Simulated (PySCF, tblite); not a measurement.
# C3H4GeO: geometry, infrared bands, NMR shifts and spin-spin couplings

Wanted: the infrared bands, NMR shifts and spin-spin couplings of C3H4GeO (`O=[C]1C=[CH][GeH2]1`), by calculation.

Programs: tblite 0.8.0 and PySCF 2.14.0, with density-fitted response routines of our own. Each step states its level of theory. These are calculated values for one molecule in the gas phase, unless marked as measured. Atoms count from 0, in the outputs and in this text.

### 1 The starting structure

9 atoms, charge 0, multiplicity 1; geometry from: force field or distance geometry start.

Bonds of the start (Å): O0–C1 1.25, C1–C2 1.51, C2–C3 1.37, C3–Ge4 1.85, Ge4–C1 1.82, C2–H5 1.09, C3–H6 1.08, Ge4–H7 1.55, Ge4–H8 1.56.

### 2 Relaxing the molecule with GFN2-xTB

The job: settings as JSON, then the geometry in Å.

```
{"job": {"kind": "relax", "xc": "GFN2-xTB", "basis": "xTB"}, "charge": 0, "multiplicity": 1}
O     -0.669500     1.942400     1.221000
C     -0.401700     0.902600     0.574200
C     -1.184500    -0.308100     0.122700
C     -0.197900    -1.002800    -0.524500
Ge     1.131900     0.225800    -0.137200
H     -2.248100    -0.532500     0.246500
H     -0.182800    -1.951700    -1.046300
H      2.154600    -0.269200     0.917800
H      1.611500     0.999500    -1.399400
```

Run with:

```sh
$ OMP_NUM_THREADS=1 python probes_run.py task.json out
```

The driver reads the jobs from task.json and runs them one after another.

What it wrote:

```text
step      E/eV     max force
  0    -389.67367    5.494
  1    -389.93666    6.191
  2    -390.15923    1.462
  3    -390.20571    1.107
  4    -390.37453    1.043
  5    -390.44497    1.104
  6    -390.50030    0.720
  7    -390.52509    0.521
  8    -390.54519    0.425
  9    -390.55980    0.301
 10    -390.56924    0.280
 11    -390.57852    0.325
 12    -390.58540    0.370
 13    -390.58993    0.270
 14    -390.59275    0.167
 15    -390.59434    0.110
 16    -390.59507    0.067
 17    -390.59546    0.056
 18    -390.59586    0.082
 19    -390.59640    0.098
 20    -390.59699    0.092
 21    -390.59749    0.070
 22    -390.59785    0.068
 23    -390.59810    0.057
 24    -390.59823    0.040
 25    -390.59827    0.015
 26    -390.59829    0.008
```

Hardware: 1 thread of Arm Neoverse N1, shared host.

Along the way:

```csv
step,energy from step 0 (eV),largest force (eV/Å)
0,0.0000,5.4945
1,-0.2630,6.1905
2,-0.4856,1.4624
3,-0.5320,1.1066
4,-0.7009,1.0434
5,-0.7713,1.1039
6,-0.8266,0.7200
7,-0.8514,0.5211
8,-0.8715,0.4251
9,-0.8861,0.3011
10,-0.8956,0.2798
11,-0.9049,0.3247
12,-0.9117,0.3698
13,-0.9163,0.2699
14,-0.9191,0.1670
15,-0.9207,0.1095
16,-0.9214,0.0675
17,-0.9218,0.0563
18,-0.9222,0.0821
19,-0.9227,0.0983
20,-0.9233,0.0920
21,-0.9238,0.0698
22,-0.9242,0.0676
23,-0.9244,0.0565
24,-0.9246,0.0398
25,-0.9246,0.0148
26,-0.9246,0.0081
```

Close pairs (by a distance rule), those that changed most:

```csv
bond,before (Å),after (Å),change (Å)
C1–Ge4,1.821,2.071,+0.250
C3–Ge4,1.851,1.988,+0.137
O0–C1,1.253,1.190,-0.063
C1–C2,1.511,1.464,-0.047
Ge4–H8,1.556,1.521,-0.035
Ge4–H7,1.550,1.521,-0.030
C2–C3,1.369,1.343,-0.026
C2–H5,1.094,1.080,-0.014
```

The final coordinates are the input of the step that follows.

### 3 Harmonic vibrations with GFN2-xTB

The job: settings as JSON, then the geometry in Å.

```
{"job": {"kind": "ir", "xc": "GFN2-xTB", "basis": "xTB"}, "charge": 0, "multiplicity": 1}
O     -0.998854     1.866745     1.256975
C     -0.569927     0.938443     0.648176
C     -1.181783    -0.282882     0.121785
C     -0.210349    -0.977038    -0.493537
Ge     1.249906     0.320135    -0.122372
H     -2.227913    -0.523494     0.239937
H     -0.353959    -1.926461    -0.984569
H      2.392458    -0.274086     0.686765
H      1.913982     0.864630    -1.378339
```

What it wrote:

```text
mode    cm-1     km/mol
  1     149.9      0.46
  2     262.3     10.23
  3     283.6      1.41
  4     419.7    107.34
  5     480.3     69.27
  6     499.9      0.25
  7     556.1     51.92
  8     587.0     61.53
  9     693.7     32.92
 10     812.2     55.56
 11     829.1    343.15
 12     899.1      3.17
 13     982.9     40.58
 14    1061.0     37.51
 15    1218.2     13.83
 16    1549.0     33.53
 17    1787.5    600.73
 18    1838.7    271.71
 19    1891.4    605.34
 20    3062.9     24.11
 21    3083.6     37.92
```

Which atoms move in the most intense modes:

```csv
cm⁻¹,km/mol,atoms
420,107.3,"C1 22 %, H8 18 %, H7 18 %, Ge4 14 %"
480,69.3,"C3 30 %, H8 16 %, H7 15 %, Ge4 12 %"
587,61.5,"C1 25 %, O0 23 %, C2 12 %, H7 10 %"
812,55.6,"H6 38 %, H5 29 %, C2 13 %, C1 12 %"
829,343.1,"H7 45 %, H8 45 %"
1788,600.7,"H8 39 %, H7 36 %, C1 14 %"
1839,271.7,"C1 48 %, O0 28 %, H8 13 %, H7 11 %"
1891,605.3,"H7 51 %, H8 47 %"
```

### 4 NMR shieldings: PBE0/pcSseg-1

The job, as its differences from that of step 3:

```diff
@@ -1,2 +1,2 @@
-{"job": {"kind": "ir", "xc": "GFN2-xTB", "basis": "xTB"}, "charge": 0, "multiplicity": 1}
+{"job": {"kind": "nmr", "xc": "PBE0", "basis": "pcSseg-1"}, "charge": 0, "multiplicity": 1}
 O     -0.998854     1.866745     1.256975
```

Level: GIAO PBE0/pcSseg-1 NMR shielding, non-relativistic, gas phase.

What it wrote:

```text
coarse grid: 38024 points
cycle   1  E = -2268.0181307468  dE =  1.013e-01  |g| = 1.096e+00  |ddm| = 3.100e+00
cycle   2  E = -2267.3588711326  dE =  6.593e-01  |g| = 2.057e+00  |ddm| = 2.483e+00
cycle   3  E = -2268.1195687987  dE = -7.607e-01  |g| = 4.657e-01  |ddm| = 2.240e+00
cycle   4  E = -2268.1592105588  dE = -3.964e-02  |g| = 1.164e-01  |ddm| = 4.726e-01
cycle   5  E = -2268.1611889986  dE = -1.978e-03  |g| = 4.819e-02  |ddm| = 1.345e-01
cycle   6  E = -2268.1617658235  dE = -5.768e-04  |g| = 1.678e-02  |ddm| = 4.936e-02
cycle   7  E = -2268.1618342166  dE = -6.839e-05  |g| = 4.882e-03  |ddm| = 2.113e-02
cycle   8  E = -2268.1618404138  dE = -6.197e-06  |g| = 1.019e-03  |ddm| = 5.556e-03
final grid: 79360 points
cycle   9  E = -2268.1618689829  dE =  2.890e-07  |g| = 1.619e-03  |ddm| = 3.411e-03
cycle  10  E = -2268.1618673531  dE =  1.630e-06  |g| = 3.199e-03  |ddm| = 4.663e-03
cycle  11  E = -2268.1618695137  dE = -2.161e-06  |g| = 3.789e-04  |ddm| = 3.215e-03
cycle  12  E = -2268.1618695430  dE = -2.937e-08  |g| = 3.948e-05  |ddm| = 3.175e-04
cycle  13  E = -2268.1618695434  dE = -3.643e-10  |g| = 1.453e-05  |ddm| = 4.504e-05
converged SCF energy = -2268.1618695434

GIAO shielding tensors (ppm)
atom      isotropic    diamagn.    paramagn.     s11        s22        s33       span
  0 O     -375.640     397.887    -773.527  -1032.904   -332.967    238.952   1271.856
  1 C      -24.061     250.314    -274.375    -91.461    -28.678     47.956    139.416
  2 C       21.172     258.518    -237.346    -76.424     38.352    101.589    178.012
  3 C      -15.730     256.492    -272.222   -170.535    -51.591    174.935    345.470
  4 Ge    1393.062    2754.388   -1361.326   1143.892   1375.820   1659.473    515.581
  5 H       24.713      30.967      -6.254     23.056     24.207     26.876      3.820
  6 H       21.538      30.991      -9.453     13.529     25.449     25.636     12.107
  7 H       25.973      27.671      -1.697     20.493     21.836     35.591     15.098
  8 H       25.961      27.653      -1.692     20.459     21.835     35.590     15.131
```

Run time: 29 s. Hardware: 1 thread of Arm Neoverse N1, shared host; peak memory 0.6 GiB.

Shifts follow as δ = σ(reference) − σ, with reference shieldings (ppm) from runs at the same level and on the same kind of geometry: 1H TMS 31.72, 13C TMS 186.9, 17O H2O 336.1, 73Ge GeMe4 1331. The references are single molecules in the gas phase, so shifts against H2O, NH3, PH3, H3PO4 or CFCl3 are not on the usual liquid scales and can be off by tens of ppm. Atoms listed in one row are averaged.

```csv
atoms,environment,σ (ppm),δ (ppm)
C1,carbonyl carbon,-24.1,211.0
C3,β carbon of a C=C–C=O unit,-15.7,202.7
C2,α carbon of a C=C–C=O unit,21.2,165.8
H6,hydrogen on a β carbon of a C=C–C=O unit,21.54,10.18
H5,hydrogen on an α carbon of a C=C–C=O unit,24.71,7.00
"H7, H8","hydrogen on a germanium bonded to 2 C, in a 4-membered ring",25.97,5.75
O0,carbonyl oxygen,-375.6,711.7
Ge4,"germanium bonded to 2 C, 2 H, in a 4-membered ring",1393,-62
```

Charges from the same density, by scheme (e):

```csv
atoms,Mulliken,IAO,Hirshfeld,ESP fit
O0,-0.31,-0.35,-0.22,-0.41
C1,0.07,0.21,0.09,0.41
C2,-0.06,-0.19,-0.06,-0.17
C3,-0.35,-0.32,-0.09,-0.30
Ge4,0.43,0.48,0.30,0.19
```

Mayer bond orders: O0–C1 1.99, C1–C2 0.93, C2–C3 1.68, C3–Ge4 0.88, Ge4–C1 0.83.

Ring of atoms C1, C2, C3, Ge4: NICS(0) 5.6, NICS(1) -2.6, NICS(1)zz -0.4 ppm (means of both faces).

Orbitals, density, ELF and potential are computed afterwards from the orbital file.

Frontier orbitals at PBE0/pcSseg-1, with the share of their density that lies nearest to each atom:

```csv
orbital,energy (eV),lies on
HOMO,-6.97,O0 43 %; Ge4 19 %; C1 15 %
LUMO,-1.89,C3 33 %; C1 24 %; O0 19 %
```

ELF in a plane through or near 7 of the atoms.

Ten even steps from '0' (0.00) to '9' (1.00):
```
0000000000000000000000000000
0000000000000000000000000000
0000000000000001110000000000
0000000000000146653200000000
0000000000000278988741000000
0000000000000168349863000000
0000000012453457877641000000
0000001123458833252100000000
0000002313533863683100000000
0000012316471226866789620000
0000002312324646497999970000
0000001122369726858999960000
0000000001578463532478410000
0000000000237899620000000000
0000000000018999960000000000
0000000000007999960000000000
0000000000001476300000000000
0000000000000000000000000000
0000000000000000000000000000
0000000000000000000000000000
```
The map spans 9.7 Å across and 9.6 Å up, centred on the molecule. Atoms in the plane (x, y in Å): O0 (1.1, 2.2), C1 (0.6, 1.1), C2 (1.2, -0.2), C3 (0.2, -1.1), Ge4 (-1.3, 0.3), H5 (2.3, -0.4), H6 (0.3, -2.2).

On the surface of density 0.002 e/bohr³ the electrostatic potential runs from -1.47 V near O0 to 1.40 V near Ge4.

### 5 J couplings: B3LYP/pcSseg-1+pcJ-1

The job, as its differences from that of step 4:

```diff
@@ -1,2 +1,2 @@
-{"job": {"kind": "nmr", "xc": "PBE0", "basis": "pcSseg-1"}, "charge": 0, "multiplicity": 1}
+{"job": {"kind": "j", "xc": "B3LYP", "basis": "pcJ-1"}, "charge": 0, "multiplicity": 1}
 O     -0.998854     1.866745     1.256975
```

Level: B3LYP/pcJ-1 Ge:pcSseg-1 indirect spin-spin coupling, non-relativistic, gas phase.

What it wrote:

```text
coarse grid: 38024 points
cycle   1  E = -2268.5598561341  dE =  7.992e-02  |g| = 1.187e+00  |ddm| = 2.960e+00
cycle   2  E = -2267.5717636368  dE =  9.881e-01  |g| = 2.419e+00  |ddm| = 2.806e+00
cycle   3  E = -2268.6577445220  dE = -1.086e+00  |g| = 5.862e-01  |ddm| = 2.608e+00
cycle   4  E = -2268.7204092775  dE = -6.266e-02  |g| = 1.515e-01  |ddm| = 5.610e-01
cycle   5  E = -2268.7234404105  dE = -3.031e-03  |g| = 7.915e-02  |ddm| = 1.841e-01
cycle   6  E = -2268.7249859840  dE = -1.546e-03  |g| = 2.552e-02  |ddm| = 7.527e-02
cycle   7  E = -2268.7251450832  dE = -1.591e-04  |g| = 8.042e-03  |ddm| = 3.208e-02
cycle   8  E = -2268.7251616106  dE = -1.653e-05  |g| = 1.628e-03  |ddm| = 8.401e-03
cycle   9  E = -2268.7251621874  dE = -5.769e-07  |g| = 3.884e-04  |ddm| = 2.576e-03
final grid: 79360 points
cycle  10  E = -2268.7251690543  dE =  1.913e-08  |g| = 5.487e-04  |ddm| = 1.093e-03
cycle  11  E = -2268.7251688906  dE =  1.637e-07  |g| = 1.074e-03  |ddm| = 1.201e-03
cycle  12  E = -2268.7251691148  dE = -2.242e-07  |g| = 1.899e-04  |ddm| = 7.877e-04
cycle  13  E = -2268.7251691216  dE = -6.813e-09  |g| = 2.059e-05  |ddm| = 1.952e-04
cycle  14  E = -2268.7251691217  dE = -9.823e-11  |g| = 1.051e-05  |ddm| = 3.486e-05
converged SCF energy = -2268.7251691217

Indirect spin-spin couplings (Hz)
  i      j    bonds     total        FC       PSO       DSO        SD
  0 O    1 C    1     34.002    16.405    19.493    -0.089    -1.807
  0 O    2 C    2      0.741    -0.234     0.340     0.036     0.598
  0 O    3 C    3     -3.881    -4.337     2.313     0.064    -1.921
  0 O    5 H    3     -0.001    -0.225     0.077     0.110     0.037
  0 O    7 H    3     -0.380    -0.583    -0.177     0.297     0.083
  0 O    8 H    3     -0.383    -0.586    -0.177     0.297     0.082
  1 C    2 C    1     47.869    49.568    -2.749     0.362     0.689
  1 C    3 C    2     10.790    11.748    -0.664     0.100    -0.394
  1 C    5 H    2      8.564     8.808    -0.114    -0.078    -0.052
  1 C    6 H    3     26.471    27.015    -0.042    -0.409    -0.092
  1 C    7 H    2      4.731     5.368     0.192    -0.791    -0.039
  1 C    8 H    2      4.700     5.342     0.195    -0.798    -0.038
  2 C    3 C    1     66.951    73.733   -10.005     0.266     2.956
  2 C    5 H    1    171.498   170.484    -0.381     0.965     0.431
  2 C    6 H    2      2.563     4.220    -1.285    -0.355    -0.018
  2 C    7 H    3     10.773    11.458     0.109    -0.757    -0.037
  2 C    8 H    3     10.947    11.637     0.111    -0.764    -0.037
  3 C    5 H    2      1.661     2.989    -0.979    -0.422     0.073
  3 C    6 H    1    174.854   174.708    -1.253     0.950     0.449
  3 C    7 H    2      1.696     2.266     0.079    -0.648    -0.001
  3 C    8 H    2      1.767     2.340     0.081    -0.654     0.000
  5 H    6 H    3      7.272     7.441     0.805    -0.871    -0.102
  5 H    7 H    4      4.319     5.389     1.321    -2.384    -0.007
  5 H    8 H    4      4.450     5.532     1.324    -2.400    -0.007
  6 H    7 H    3     -0.807    -0.015     0.864    -1.657     0.001
  6 H    8 H    3     -0.820    -0.024     0.863    -1.660     0.001
  7 H    8 H    2     18.016    20.628     0.957    -3.629     0.060
```

It took 73 s on 1 thread of Arm Neoverse N1, shared host; peak memory 0.81 GiB.

A choice of the couplings up to four bonds, sorted by the number of bonds, with means over like pairs; isotopes 13C, 1H, 17O:

```csv
pair,bonds,J (Hz),Fermi contact (Hz),dihedral (°)
C3–H6,1,174.9,174.7,–
C2–H5,1,171.5,170.5,–
C2–C3,1,67.0,73.7,–
C1–C2,1,47.9,49.6,–
O0–C1,1,34.0,16.4,–
H7–H8,2,18.0,20.6,–
C1–C3,2,10.8,11.7,–
C1–H5,2,8.6,8.8,–
C1–H7,2,4.7,5.4,–
C2–H6,2,2.6,4.2,–
C3–H7,2,1.7,2.3,–
C3–H5,2,1.7,3.0,–
C1–H6,3,26.5,27.0,–
C2–H7,3,10.9,11.5,–
H5–H6,3,7.3,7.4,0
O0–C3,3,-3.9,-4.3,–
H5–H7,4,4.4,5.5,–
```

The response was solved for the nuclei of C, H, O alone, so couplings that need other nuclei can be missing.

Quadrupole couplings from the field gradients of the same density:

```csv
atom,isotope,eQq/h (MHz),η
Ge4,73Ge,-59.6,0.22
O0,17O,9.787,0.56
```

Joined with the shifts from before (PBE0/pcSseg-1, unscaled), the couplings predict the line list below for 400 MHz.

1H NMR δ 10.18 (d, J = 7.3 Hz, 1H), 7.00 (dt, J = 7.3, 4.4 Hz, 1H), 5.75 (d, J = 4.4 Hz, 2H). The letters are first-order; like nuclei with unlike couplings give more lines.

### 6 Outcome

| quantity | value |
| --- | --- |
| strongest single infrared mode (GFN2-xTB) | 1891 cm⁻¹, 605 km/mol |
| zero-point energy (GFN2-xTB) | 32.8 kcal/mol |
| 13C shifts against TMS (PBE0/pcSseg-1) | 211.0, 202.7, 165.8 ppm |
| 1H shifts against TMS (PBE0/pcSseg-1, means over atoms taken as alike) | 10.18, 7.00, 5.75 ppm |
| 17O shifts against H2O (PBE0/pcSseg-1) | 711.7 ppm |
| 73Ge shifts against GeMe4 (PBE0/pcSseg-1) | -62 ppm |
| surface potential, least and greatest | -1.47 V and 1.40 V |
| largest coupling of the table (B3LYP/pcSseg-1+pcJ-1) | 1J(C,H) C3–H6, 174.9 Hz |

The optimisation took 26 steps and gained 0.925 eV; among the close pairs (by a distance rule), C1–Ge4 changed most, from 1.821 to 2.071 Å. No mode is imaginary among the 21: a minimum at this level. The strongest single mode, at 1891 cm⁻¹, moves mainly H7 and H8. Unscaled tight-binding wavenumbers are off by several per cent, some by more. Its intensities can rank the bands wrongly. At PBE0/pcSseg-1: The largest span, 1272 ppm, is at O0, where the paramagnetic term is -774 ppm. At PBE0/pcSseg-1, counted by nearest atom on the grid, the HOMO lies on O0 43 %; Ge4 19 %, the LUMO on C3 33 %; C1 24 %. Of the pairs tabulated at B3LYP/pcSseg-1+pcJ-1, C3–H6 couples most strongly (174.9 Hz; Fermi contact 174.7 Hz). Couplings across rotatable bonds belong to this one conformer; where others are populated, the observed values are averages. Spin-orbit coupling is left out, which matters for shieldings and couplings at and beside the heavy atoms.
